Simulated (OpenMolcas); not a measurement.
# C, step by step

We compute a series of 9 runs (UHF/cc-pVTZ, CASSCF(4,4)/cc-pVTZ, CASPT2(4,4)/cc-pVTZ, CASPT2[IPEA 0](4,4)/cc-pVTZ, SC-NEVPT2(4,4)/cc-pVTZ, PC-NEVPT2(4,4)/cc-pVTZ, MC-PDFT[tPBE](4,4)/cc-pVTZ, MC-PDFT[ftPBE](4,4)/cc-pVTZ, and more) of C. 

The results are computed with OpenMolcas 26.06.

34 further runs of the same task are left out: 34 set aside as unsound or not needed.

### 1 A single-point energy at UHF/cc-pVTZ (run 1)

Contents of step1.input:

```
* C Hartree-Fock

&gateway
 baslib
 $CurrDir
 coord
 1
 angstrom
 C        0.000000       0.000000       0.000000
 basis
 cc-pVTZ
 group
 NoSym

&seward

&scf
 uhf
 spin
 3
 prorbitals
 1 1
```

The basis set cc-pVTZ is read from a file made from the Basis Set Exchange's data (not shown).

The run is started by

```console
$ export MOLCAS_MEM=1860
$ pymolcas step1.input > step1.log
```

The program printed:

```text
--- Start Module: gateway ---
[...]
--- Stop Module: gateway /rc=_RC_ALL_IS_WELL_ ---
--- Start Module: seward ---
[...]
      Basis functions           30
--- Stop Module: seward /rc=_RC_ALL_IS_WELL_ ---
--- Start Module: scf ---
[...]
       Convergence after  19 Iterations
[...]
::    Total SCF energy                                -37.6915691728
[...]
      Total spin, S                                     1.0030092566
[...]
      Total electronic charge=    6.000000
      Total            charge=   -0.000000
[...]
      Dipole Moment (debye):
      Origin of the operator (angstrom)=    0.0000    0.0000    0.0000
                   X= -7.9916E-16               Y= -2.5259E-15               Z=  2.1746E-15           Total=  3.4275E-15
      Quadrupole Moment (debye*angstrom):
[...]
--- Stop Module: scf /rc=_RC_ALL_IS_WELL_ ---
[...]
```

Wall time 1.7 s (1 thread of Arm Neoverse V2, shared host); peak memory 0.37 GiB.

### 2 The C atom: a single-point energy at CASSCF(4,4)/cc-pVTZ (run 2)

Contents of step2.input:

```
* C CASSCF
&GATEWAY
BASLIB=$CurrDir
COORD
1
angstrom
C        0.000000       0.000000       0.000000
BASIS=cc-pVTZ
GROUP=NoSym
&SEWARD
&RASSCF
FILEORB=$CurrDir/step1.UnaOrb
SPIN=3
NACTEL=4 0 0
INACTIVE=1
RAS2=4
ORBLISTING=NoCore
ORBAPPEAR=Compact
```

The basis set cc-pVTZ is read from a file made from the Basis Set Exchange's data (not shown).

The run is started by

```console
$ export MOLCAS_MEM=1860
$ pymolcas step2.input > step2.log
```

The program printed:

```text
--- Start Module: gateway ---
[...]
--- Stop Module: gateway /rc=_RC_ALL_IS_WELL_ ---
--- Start Module: seward ---
[...]
      Basis functions           30
--- Stop Module: seward /rc=_RC_ALL_IS_WELL_ ---
--- Start Module: rasscf ---
[...]
      Number of active orbitals                  4
[...]
      Spin quantum number                      1.0
[...]
      Active orbitals                            4
[...]
      Number of CSFs                            15
[...]
      Number of root(s) required                 1
[...]
      Convergence after  8 iterations
[...]
      printout of CI-coefficients larger than  0.05 for root  1
      energy=     -37.696637
      conf/sym  1111     Coeff  Weight
             1  2uu0   0.99620 0.99242
             6  uduu   0.05820 0.00339
      Natural orbitals and occupation numbers for root  1
      sym 1:   1.991615   1.000000   1.000000   0.008385
      ************************************************************************************************************************
      *                                                    Final results                                                     *
[...]
::    RASSCF root number  1 Total energy:    -37.69663711
[...]
      Total electronic charge=    6.000000
      Total            charge=   -0.000000
[...]
      Dipole Moment (debye):
      Origin of the operator (angstrom)=    0.0000    0.0000    0.0000
                   X= -1.1311E-12               Y= -3.1173E-13               Z=  5.9326E-14           Total=  1.1748E-12
      Quadrupole Moment (debye*angstrom):
[...]
--- Stop Module: rasscf /rc=_RC_ALL_IS_WELL_ ---
[...]
```

It took 1.6 s on 1 thread of Arm Neoverse V2, shared host; peak memory 0.37 GiB.

Runs 3 to 8 aren't shown in full; the table further down has their settings and results.

### 3 The C atom: a single-point energy at MRCI(4,4)/cc-pVTZ (run 9)

Contents of step9.input:

```
&GATEWAY
BasLib = $CurrDir
Coord
1
angstrom
C        0.000000       0.000000       0.000000
Basis = cc-pVTZ
Group = NoSym
&SEWARD
&RASSCF
FileOrb = $CurrDir/step2.RasOrb
Spin = 3
Nactel = 4 0 0
Inactive = 1
Ras2 = 4
OrbListing = NoCore
OrbAppear = Compact
&MOTRA
LumOrb
Frozen = 1
&GUGA
Electrons = 4
Spin = 3
Inactive = 0
Active = 4
CIAll = 1
&MRCI
SDCI
```

The basis set cc-pVTZ is read from a file made from the Basis Set Exchange's data (not shown).

Run the same way, it converges to -37.77923 Eh (log not shown).

### 4 All runs side by side

```tsv
run	level	active rule	inactive	energy (Eh)	dipole moment (D) of the reference	wall time
1	UHF/cc-pVTZ	–	–	-37.691569	0.00	1.7 s
2	CASSCF(4,4)/cc-pVTZ	full valence	1	-37.696637	0.00	1.6 s
3	CASPT2(4,4)/cc-pVTZ	full valence	1	-37.761740	0.00	1.6 s
4	CASPT2[IPEA 0](4,4)/cc-pVTZ	full valence	1	-37.766644	0.00	1.6 s
5	SC-NEVPT2(4,4)/cc-pVTZ	full valence	1	-37.754972	0.00	1.6 s
6	PC-NEVPT2(4,4)/cc-pVTZ	full valence	1	-37.755178	0.00	1.6 s
7	MC-PDFT[tPBE](4,4)/cc-pVTZ	full valence	1	-37.788871	0.00	1.8 s
8	MC-PDFT[ftPBE](4,4)/cc-pVTZ	full valence	1	-37.802528	0.00	1.8 s
9	MRCI(4,4)/cc-pVTZ	full valence	1	-37.779228	0.00	1.8 s
```

### 5 Summary of results

| quantity | value |
| --- | --- |
| C atom, run 9: total energy | -37.77923 Eh |
| C atom, run 9: dipole moment (CASSCF density) | 0.00 D |

In words: Below the UHF energy at the same shape and in the same basis (cc-pVTZ): CASSCF(4,4) -5.1 mEh; CASPT2(4,4) -70.2 mEh; CASPT2[IPEA 0](4,4) -75.1 mEh; SC-NEVPT2(4,4) -63.4 mEh; PC-NEVPT2(4,4) -63.6 mEh; MRCI(4,4) -87.7 mEh. Active-space methods hold only the correlation inside their space unless a perturbation or CI step follows. All runs together took 15 s, the longest 1.8 s.
